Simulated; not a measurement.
# Pd3PtSe8: what a guessed cell relaxes into, part 2 of 4

The task: take a trial cell of Pd3PtSe8 to zero force and stress, then test the end with a random kick.

DFT PBE, scalar-relativistic, plane waves, PAW. The steps go on from the part before.

## Step 4: Relaxation on the finer mesh

The end of the coarse run is made exact in the group found at a tolerance of 0.06 Å and reduced to its primitive cell.

File input.yaml:

```yaml
crystal:
  lattice:
    - [5.7785694877, 0.0, 0.0]
    - [-0.0047863723, 5.9336108451, 0.0]
    - [-0.047365466, -0.0332770909, 8.7454019566]
  atoms:
    - { symbol: Pd, position: [0.0, 0.0, 0.0] }
    - { symbol: Pd, position: [0.5, 0.0, 0.5] }
    - { symbol: Pd, position: [0.5, 0.5, 0.0] }
    - { symbol: Pt, position: [0.0, 0.5, 0.5] }
    - { symbol: Se, position: [0.112167072, 0.8786938536, 0.5844511602] }
    - { symbol: Se, position: [0.3886754003, 0.1205645133, 0.0836753653] }
    - { symbol: Se, position: [0.6134742784, 0.6199834675, 0.4162909842] }
    - { symbol: Se, position: [0.887242467, 0.3793192747, 0.9164944699] }
    - { symbol: Se, position: [0.887832928, 0.1213061464, 0.4155488398] }
    - { symbol: Se, position: [0.6113245997, 0.8794354867, 0.9163246347] }
    - { symbol: Se, position: [0.3865257216, 0.3800165325, 0.5837090158] }
    - { symbol: Se, position: [0.112757533, 0.6206807253, 0.0835055301] }
basis:
  ecutwfc: 420
kpoints:
  mp_grid: { grid: [6, 6, 4] }
hamiltonian:
  xc: pbe
scf:
  occupations: { method: gaussian, width: 0.02 }
output:
  forces: true
  stress: true
  eigenvalues: true
relax:
  adjacent_minimum: "off"
  f_tol: 0.01
  max_steps: 80
  cell: { stress_tol: 0.05 }
```

Command:

```bash
$ dft run input.yaml --threads 4 --pin off --max-ram 8192MiB --backend cpu --events-out ev --progress --plain --runs-dir out
```

The program printed:

```text
Warning: RAYON_NUM_THREADS=4 ignored (pool sized by the plan → 4); use --threads N
Engine: dft, aarch64-unknown-linux-gnu
Pseudopotentials: kind: paw
Pseudopotential: Pd, paw, valence charge 18, recommended cutoff 420 eV (normal), Pd.paw
Pseudopotential: Pt, paw, valence charge 18, recommended cutoff 420 eV (normal), Pt.paw
Pseudopotential: Se, paw, valence charge 16, recommended cutoff 420 eV (normal), Se.paw
Functional definition: PBE
  parameter kappa = 0.804
  parameter beta = 0.06672455060314922
  exchange = pbe_x(kappa = kappa, mu = beta*pi^2/3)
  correlation = pbe_c(beta = beta)
Crystal: 12 atoms, lattice volume = 299.860 Å³
Basis set: ecut = 420 eV, 5867 PW (Γ), exchange–correlation on 80×80×120 points (8 copies of the dense FFT grid, shifted against one another)
Bands: 120, of which v1, the nominal top of the filled ones, is band 100 counted from 1 (99 counted from 0)
Symmetry: 2 space group operations
Space group: P-1 (ITA 2), of the structure as read, at distance tolerance 6.7e-5 Å
k-points: 76 of 144
Non-local potential: Pd, projectors of the file, l = 0: 2, l = 1: 2, l = 2: 2, l = 3: 1
Non-local potential: Pt, projectors of the file, l = 0: 3, l = 1: 2, l = 2: 2, l = 3: 1
Non-local potential: Se, projectors of the file, l = 0: 2, l = 1: 2, l = 2: 3, l = 3: 1
PAW form: soft (Blöchl's): semilocal exchange-correlation on the pseudo side does not see the compensation charge
PAW one-centre angular grid: Pd, 590 points (default); XC on 64 Gauss nodes
PAW one-centre angular grid: Pt, 590 points (default); XC on 64 Gauss nodes
PAW one-centre angular grid: Se, 590 points (default); XC on 64 Gauss nodes
Initial density: superposition of atomic densities (neutral atoms: chi_scale 0, normalization atom), corrected by the library's trained network
Initial wavefunctions: pseudopotential atomic-orbital guess
Functional: x = pbe(κ = 0.804, μ = 0.2195149727645171), c = pbe(β = 0.06672455060314922)
SCF iter   1: F=—  HF=-77197.697599 eV  |F-HF|=—  |Δ(HF+E_count)|=         —  Δρ=3.51e-3  dr2=2.68e-2  ethr=1.77e-3  ⟨swp⟩=5.9  Hψ=32742  notcnv=0  defer=57
preconditioner: auto → Resta (q_TF=auto, 2.550 Å⁻¹)  ε∞=5.7  [insulator: Δε(μ)=0.678 eV  Ē_g=9.257 eV  σ=0.020 eV  W_gap=1.00  n_scr=90 (ndim 8)  ℏωp=20.1 eV  f_vac=0.153  D(μ)=0.00/eV (n_scr^D=0)  ε∞_Penn≈5.7]
SCF iter   2: F=—  HF=-77197.698543 eV  |F-HF|=—  |Δ(HF+E_count)|=   9.44e-4  Δρ=1.80e-3  dr2=6.87e-3  ethr=1.34e-5  ⟨swp⟩=2.0  Hψ=18164  notcnv=0  defer=912
SCF iter   3: F=—  HF=-77197.698359 eV  |F-HF|=—  |Δ(HF+E_count)|=   1.84e-4  Δρ=9.53e-4  dr2=1.89e-3  ethr=3.44e-6  ⟨swp⟩=2.0  Hψ=15679  notcnv=0  defer=912
SCF iter   4: F=—  HF=-77197.698599 eV  |F-HF|=—  |Δ(HF+E_count)|=   2.40e-4  Δρ=1.90e-4  dr2=1.07e-4  ethr=9.46e-7  ⟨swp⟩=2.0  Hψ=11799  notcnv=0  defer=912
SCF iter   5: F=—  HF=-77197.698653 eV  |F-HF|=—  |Δ(HF+E_count)|=   5.38e-5  Δρ=1.28e-4  dr2=6.59e-5  ethr=5.37e-8  ⟨swp⟩=2.0  Hψ=15276  notcnv=0  defer=912
SCF iter   6: F=—  HF=-77197.698360 eV  |F-HF|=—  |Δ(HF+E_count)|=   2.93e-4  Δρ=3.47e-5  dr2=4.65e-6  ethr=3.30e-8  ⟨swp⟩=2.0  Hψ=10872  notcnv=0  defer=912
SCF iter   7: F=—  HF=-77197.698363 eV  |F-HF|=—  |Δ(HF+E_count)|=   3.80e-6  Δρ=1.91e-5  dr2=1.37e-6  ethr=2.32e-9  ⟨swp⟩=2.0  Hψ=11202  notcnv=0  defer=912
SCF iter   8: F=—  HF=-77197.698364 eV  |F-HF|=—  |Δ(HF+E_count)|=   4.82e-7  Δρ=7.92e-6  dr2=2.40e-7  ethr=6.87e-10  ⟨swp⟩=2.0  Hψ=15504  notcnv=0  defer=912
SCF iter   9: F=-77197.698364 eV  HF=-77197.698364 eV  |F-HF|=2.01e-8  |Δ(HF+E_count)|=   1.40e-7  Δρ=3.84e-6  dr2=6.08e-8  ethr=5.00e-11  ⟨swp⟩=9.2  Hψ=39408  notcnv=0
SCF 1 converged in 9 iterations: F = -77197.698364 eV  dr2 = 6.08e-8
relax step   1: F+E_penalty+E_count = -77197.69836392 eV  Δ(F+E_penalty+E_count) = +0.000e0 eV  max|allowed force component| = 2.234e-2 eV/Å  Δτ_max = 0.0000 Å  P = +0.055 GPa  Ω = 299.860 Å³  (9 SCF iters, dr2 threshold 1.00e-7 eV, accepted)
[... 14 lines left out ...]
relax step   2: F+E_penalty+E_count = -77197.69964637 eV  Δ(F+E_penalty+E_count) = -1.282e-3 eV  max|allowed force component| = 1.025e-2 eV/Å  Δτ_max = 0.0037 Å  P = +0.022 GPa  Ω = 301.034 Å³  energy of the carried Pulay correction = -1.916e-4 eV  (7 SCF iters, dr2 threshold 6.03e-8 eV, accepted)
[... 13 lines left out ...]
relax step   3: F+E_penalty+E_count = -77197.70053168 eV  Δ(F+E_penalty+E_count) = -8.853e-4 eV  max|allowed force component| = 2.457e-2 eV/Å  Δτ_max = 0.0076 Å  P = -0.032 GPa  Ω = 304.153 Å³  energy of the carried Pulay correction = -6.970e-4 eV  (8 SCF iters, dr2 threshold 2.23e-8 eV, accepted)
[... 12 lines left out ...]
relax step   4: F+E_penalty+E_count = -77197.70071065 eV  Δ(F+E_penalty+E_count) = -1.790e-4 eV  max|allowed force component| = 7.251e-3 eV/Å  Δτ_max = 0.0042 Å  P = -0.005 GPa  Ω = 305.461 Å³  energy of the carried Pulay correction = -9.075e-4 eV  (7 SCF iters, dr2 threshold 3.77e-8 eV, accepted)
[... 15 lines left out ...]
relax step   5: F+E_penalty+E_count = -77197.70070802 eV  Δ(F+E_penalty+E_count) = +2.631e-6 eV  max|allowed force component| = 3.563e-3 eV/Å  Δτ_max = 0.0028 Å  P = +0.001 GPa  Ω = 305.993 Å³  energy of the carried Pulay correction = -9.927e-4 eV  (10 SCF iters, accepted)
[... 13 lines left out ...]
relax step   6: F+E_penalty+E_count = -77197.70141048 eV  Δ(F+E_penalty+E_count) = -7.025e-4 eV  max|allowed force component| = 3.569e-3 eV/Å  Δτ_max = 0.0000 Å  P = +0.000 GPa  Ω = 305.993 Å³  stress off target by 1.48e-2 GPa  SCF on the basis re-selected at this cell (its energy is not comparable with the rows above)  (9 SCF iters)
basis re-selected at this cell: Δ(F+E_penalty+E_count) = -7.025e-4 eV, ΔP = -0.001 GPa vs the last step (what re-selecting the basis moved, of the pressure what is left beyond the Pulay correction that the steps carried, after the strain that the cell walked since its last selection, with what the two solves' SCF thresholds leave and, on support functions, any second-order correction that the steps lacked; it is no measure of the basis error at this ecutwfc). This SCF's stress stands 1.48e-2 GPa from its target on what of the cell is left free (relax.cell.stress_tol is 5.00e-2 GPa) and its largest allowed force component is 3.57e-3 eV/Å (relax.f_tol is 1.00e-2 eV/Å): within both
SCF converged after 9 iterations
Free energy (F): -77197.701410 eV
Harris-Foulkes:  -77197.701410 eV  (|F-HF|=2.18e-10)
Internal energy: -77197.701410 eV  (E = F + TS)
E sigma→0 (E₀):  -77197.701410 eV
Fermi energy:    8.799686 eV
--- Per-component energies (eV) ---
  E_band       = -4498.441430
  E_kinetic    = 3119.586412
  E_local      = -32780.951457  (includes V_loc(G=0)·N_el)
  E_nonlocal   = -3903.945025
  E_hartree    = 15162.104604
  E_xc         = -1596.372934
  E_vxc        = -1716.111588  (∫ρ·V_xc dr)
  E_paw        = -36003.774198  (= ΣΔE_a)
  E_vpaw       = 458.775821  (= ΣTr[D̂ρ^β])
  E_aug_tail   = -0.003894  (compensation charges beyond the density's cutoff)
  E_ewald      = -21194.344918
  E_smearing   = -0.000000  (= −TS)
  E_closure    = 0.000000  (closes the sum)
  Σ components = -77197.701410   (vs F -77197.701410, Δ=0.00e0)
--- Forces (eV/Å), atoms counted from 1 ---
  atom   1  Pd     0.00000000     0.00000000     0.00000000
  atom   2  Pd     0.00000000     0.00000000     0.00000000
  atom   3  Pd     0.00000000     0.00000000     0.00000000
  atom   4  Pt     0.00000000     0.00000000     0.00000000
  atom   5  Se    -0.00021632     0.00183296    -0.00148997
  atom   6  Se     0.00007406    -0.00051952    -0.00103621
  atom   7  Se     0.00085440     0.00356853    -0.00102678
  atom   8  Se    -0.00198907    -0.00310879    -0.00059089
  atom   9  Se     0.00021632    -0.00183296     0.00148997
  atom  10  Se    -0.00007406     0.00051952     0.00103621
  atom  11  Se    -0.00085440    -0.00356853     0.00102678
  atom  12  Se     0.00198907     0.00310879     0.00059089
  max |Σ_I F_I| component: 1.08e-19 eV/Å
--- Stress (GPa, compression-positive) ---
       -0.002039      -0.010026       0.000463
       -0.010026       0.008297      -0.002976
        0.000463      -0.002976      -0.005201
  P = ⅓ Tr σ = 0.0004 GPa (0.004 kbar)
--- Band table (eV; the first three rows and the last of 76) ---
  k-point 0: bands = ["-89.4664", "-75.7703", "-75.7622", "-75.7582", "-44.0153", "-43.9549", "-43.1719", "-41.7843", "-41.7754", "-41.7713", "-41.7379", "-41.7302", "-41.7263", "-41.0206", "-41.0087", "-41.0052", "-39.8866", "-39.8783", "-39.8383", "-39.8299", "-39.8267", "-39.8213", "-39.8175", "-39.8125", "-39.7791", "-39.7776", "-39.7693", "-39.7692", "-39.7620", "-39.7532", "-39.7249", "-39.7153", "-39.7139", "-39.7066", "-39.7040", "-39.6964", "-39.6713", "-39.6644", "-39.6622", "-39.6587", "-39.6573", "-39.6560", "-39.6545", "-39.6520", "-39.6513", "-39.6487", "-39.6452", "-39.6444", "-39.5496", "-39.5433", "-39.5427", "-39.5409", "-39.5385", "-39.5346", "-39.5340", "-39.5299", "-6.6118", "-6.3915", "-5.6660", "-5.5486", "-3.7176", "-3.4814", "-3.3469", "-3.1545", "2.2596", "2.5737", "3.1208", "3.3410", "3.5773", "3.7447", "3.8537", "3.8570", "4.1115", "4.2530", "4.3804", "4.4502", "4.9248", "5.1022", "5.3042", "5.4826", "5.5789", "5.7468", "5.7764", "5.8290", "5.8698", "5.9520", "6.1751", "6.2363", "6.2802", "6.3000", "6.3062", "6.3709", "6.7474", "6.9735", "7.1386", "7.1619", "7.5079", "7.6398", "7.7131", "8.4121", "9.9152", "9.9631", "10.1036", "10.1949", "10.2265", "10.4140", "11.0215", "11.6318", "12.5124", "12.8751", "13.1537", "13.3479", "13.8483", "14.1903", "14.3613", "15.5861", "15.9202", "16.4274", "16.5339", "16.5961"]
[... 3 lines left out ...]
--- Relaxed structure (5 steps of the walk, 5 accepted, 1 SCFs on fresh bases) ---
  F+E_penalty+E_count = -77197.70141048 eV   max|allowed force component| = 3.569e-3 eV/Å   (the final SCF, on the basis selected at the relaxed cell)
  cell:  # Å, volume = 305.9927 Å³
    - [5.765383235203885, 0.0014953255675222666, -0.0029694777871829927]
    - [-0.003240004407892106, 5.924047979830024, -0.007814766927788798]
    - [-0.05176005950531776, -0.044757340282464586, 8.959181846307214]
  atoms:
    - { symbol: Pd, position: [1.5925839132750013e-21, 4.395100227173154e-21, 3.0993491719019164e-21] }
    - { symbol: Pd, position: [0.5000000000000001, 0.0, 0.5] }
    - { symbol: Pd, position: [0.5000000000000001, 0.5, 1.0842021724855044e-19] }
    - { symbol: Pt, position: [-1.734723475976807e-18, 0.49999999999999994, 0.5] }
    - { symbol: Se, position: [0.11154329964462031, 0.8791410906038662, 0.5831216292613596] }
    - { symbol: Se, position: [0.3896674067585907, 0.12054529141818579, 0.08257824882890986] }
    - { symbol: Se, position: [0.6127731888558465, 0.6191717009140361, 0.4175793505611722] }
    - { symbol: Se, position: [0.8881470029984082, 0.379535964095825, 0.917461546365702] }
    - { symbol: Se, position: [0.8884567003553799, 0.12085890939613397, 0.4168783707386404] }
    - { symbol: Se, position: [0.6103325932414095, 0.8794547085818143, 0.9174217511710903] }
    - { symbol: Se, position: [0.3872268111441537, 0.3808282990859639, 0.5824206494388278] }
    - { symbol: Se, position: [0.11185299700159197, 0.620464035904175, 0.08253845363429826] }
```

Wall time 5.1 min (4 threads of Arm Neoverse V2, shared host); peak memory 2.2 GiB.

Step by step:

```
step  E - E(step 1) (eV/cell)  largest force component (eV/Å)  pressure (GPa)  volume (Å³)
   1                   0.0000                          0.0223            0.05       299.86
   2                  -0.0013                          0.0103            0.02       301.03
   3                  -0.0022                          0.0246           -0.03       304.15
   4                  -0.0023                          0.0073            0.00       305.46
   5                  -0.0023                          0.0036            0.00       305.99
   6                  -0.0030                          0.0036            0.00       305.99
```

Step 1 is the start. Step 6 repeats the geometry before it on a plane-wave basis chosen anew for that cell, so its energy need not be comparable with the rows above.

|  | before | after | change |
| --- | --- | --- | --- |
| a (Å) | 5.779 | 5.765 | -0.2 % |
| b (Å) | 5.934 | 5.924 | -0.2 % |
| c (Å) | 8.746 | 8.959 | +2.4 % |
| α (°) | 90.22 | 90.36 | +0.2 % |
| β (°) | 90.31 | 90.36 | +0.1 % |
| γ (°) | 90.05 | 90.02 | 0.0 % |
| volume (Å³/atom) | 24.99 | 25.50 | +2.0 % |
| shortest distance (Å) | 2.417 | 2.416 | -0.1 % |
| space group (0.01 Å) | P-1 | P-1 | same |

The run keeps the 2 symmetry operations of the start, so it could not have lowered the symmetry.

## Step 5: Changing settings: ecutwfc 22.0 Ry, mixing.algorithm msr1, mixing.beta 0.3, mixing.ndim 4

File input.yaml:

```yaml
crystal:
  lattice:
    - [5.7653832352, 0.0014953256, -0.0029694778]
    - [-0.0032400044, 5.9240479798, -0.0078147669]
    - [-0.0517600595, -0.0447573403, 8.9591818463]
  atoms:
    - { symbol: Pd, position: [0.0, 0.0, 0.0] }
    - { symbol: Pd, position: [0.5, 0.0, 0.5] }
    - { symbol: Pd, position: [0.5, 0.5, 0.0] }
    - { symbol: Pt, position: [0.0, 0.5, 0.5] }
    - { symbol: Se, position: [0.1115432996, 0.8791410906, 0.5831216293] }
    - { symbol: Se, position: [0.3896674068, 0.1205452914, 0.0825782488] }
    - { symbol: Se, position: [0.6127731889, 0.6191717009, 0.4175793506] }
    - { symbol: Se, position: [0.888147003, 0.3795359641, 0.9174615464] }
    - { symbol: Se, position: [0.8884567004, 0.1208589094, 0.4168783707] }
    - { symbol: Se, position: [0.6103325932, 0.8794547086, 0.9174217512] }
    - { symbol: Se, position: [0.3872268111, 0.3808282991, 0.5824206494] }
    - { symbol: Se, position: [0.111852997, 0.6204640359, 0.0825384536] }
basis:
  ecutwfc: "22.0 Ry"
kpoints:
  mp_grid: { grid: [6, 6, 4] }
hamiltonian:
  xc: pbe
scf:
  occupations: { method: gaussian, width: 0.02 }
  mixing: { algorithm: msr1, beta: 0.3, ndim: 4 }
output:
  forces: true
  eigenvalues: true
  stress: true
```

Command:

```bash
$ dft run input.yaml --threads 4 --pin off --max-ram 8192MiB --backend cpu --events-out ev --progress --plain --runs-dir out
```

The program printed (excerpt; [...] marks lines left out):

```text
Warning: basis.ecutwfc = 299.325248705868 eV is below the records' recommended 420 eV, and the density's cutoff is lower with it unless basis.ecutrho_ratio is high enough to keep the records' density cutoff: compare with a run at a higher cutoff
Warning: RAYON_NUM_THREADS=4 ignored (pool sized by the plan → 4); use --threads N
[...]
Pseudopotentials: kind: paw
Pseudopotential: Pd, paw, valence charge 18, recommended cutoff 420 eV (normal), Pd.paw
Pseudopotential: Pt, paw, valence charge 18, recommended cutoff 420 eV (normal), Pt.paw
[...]
  atom   2  Pd     0.00000000     0.00000000     0.00000000
  atom   3  Pd     0.00000000     0.00000000     0.00000000
  atom   4  Pt     0.00000000     0.00000000     0.00000000
  atom   5  Se    -0.00097101     0.00243073     0.00229757
  atom   6  Se    -0.00077031    -0.00211842     0.00166857
  atom   7  Se     0.00233758     0.00157759    -0.00400470
  atom   8  Se    -0.00329808    -0.00179385    -0.00338402
[...]
--- Stress (GPa, compression-positive) ---
        0.025687      -0.010382      -0.003117
       -0.010382       0.009124      -0.002123
       -0.003117      -0.002123      -0.037866
  P = ⅓ Tr σ = -0.0010 GPa (-0.010 kbar)
--- Band table (eV; the first three rows and the last of 76) ---
[...]
```

Wall time 33 s (4 threads of Arm Neoverse V2, shared host); peak memory 1.5 GiB.

| run | ending | energy change | pressure (GPa) | gap (eV) | force (eV/Å) | cycles | time |
| --- | --- | --- | --- | --- | --- | --- | --- |
| step 4 | converged | 0 | 0.0 | 0.78 | 0.00 | - | 5.1 min |
| variant | converged | +88.2 meV/atom | 0.0 | 0.77 | 0.01 | 11 | 33 s |

Changing the cutoff and mixing moves the energy by +88.2 meV/atom. The lower cutoff gives the higher energy: the smaller basis describes the state less well. The log warns that the cutoff is under what these potentials recommend, so the shift is basis error. These settings are too coarse to quote as the system's properties.

## Step 6: Reference for the kick test

File input.yaml:

```yaml
crystal:
  lattice:
    - [5.7653832352, 0.0014953256, -0.0029694778]
    - [-0.0032400044, 5.9240479798, -0.0078147669]
    - [-0.0517600595, -0.0447573403, 8.9591818463]
  atoms:
    - { symbol: Pd, position: [0.0, 0.0, 0.0] }
    - { symbol: Pd, position: [0.5, 1.0, 0.5] }
    - { symbol: Pd, position: [0.5, 0.5, 0.0] }
    - { symbol: Pt, position: [0.0, 0.5, 0.5] }
    - { symbol: Se, position: [0.1115432996, 0.8791410906, 0.5831216293] }
    - { symbol: Se, position: [0.3896674068, 0.1205452914, 0.0825782488] }
    - { symbol: Se, position: [0.6127731889, 0.6191717009, 0.4175793506] }
    - { symbol: Se, position: [0.888147003, 0.3795359641, 0.9174615464] }
    - { symbol: Se, position: [0.8884567004, 0.1208589094, 0.4168783707] }
    - { symbol: Se, position: [0.6103325932, 0.8794547086, 0.9174217512] }
    - { symbol: Se, position: [0.3872268111, 0.3808282991, 0.5824206494] }
    - { symbol: Se, position: [0.111852997, 0.6204640359, 0.0825384536] }
basis:
  ecutwfc: 420
kpoints:
  mp_grid: { grid: [2, 2, 2] }
hamiltonian:
  xc: pbe
scf:
  occupations: { method: gaussian, width: 0.1 }
  lower_state_search: "off"
output:
  forces: true
  stress: true
  eigenvalues: true
```

Command:

```bash
$ dft run input.yaml --threads 4 --pin off --max-ram 8192MiB --backend cpu --events-out ev --progress --plain --runs-dir out
```

The program printed (excerpt; [...] marks lines left out):

```text
Warning: RAYON_NUM_THREADS=4 ignored (pool sized by the plan → 4); use --threads N
[...]
Pseudopotentials: kind: paw
Pseudopotential: Pd, paw, valence charge 18, recommended cutoff 420 eV (normal), Pd.paw
Pseudopotential: Pt, paw, valence charge 18, recommended cutoff 420 eV (normal), Pt.paw
Pseudopotential: Se, paw, valence charge 16, recommended cutoff 420 eV (normal), Se.paw
Functional definition: PBE
[...]
Crystal: 12 atoms, lattice volume = 305.993 Å³
[...]
  atom   5  Se     0.04845496    -0.02523286     0.22755656
  atom   6  Se    -0.03160000     0.08729350     0.24334646
  atom   7  Se    -0.05023357     0.09012294    -0.23272515
  atom   8  Se    -0.04013116    -0.09513688    -0.25650904
[...]
--- Stress (GPa, compression-positive) ---
       -0.460980      -0.046581       0.091547
       -0.046581      -0.102726       0.044035
        0.091546       0.044034       0.932852
  P = ⅓ Tr σ = 0.1230 GPa (1.230 kbar)
--- Band table (eV; the first three rows and the last of 8) ---
[...]
```

Run time: 4.3 s. Hardware: 4 threads of Arm Neoverse V2, shared host; peak memory 1.1 GiB.

The cell holds 12 atoms.

[end of part 2 of 4]
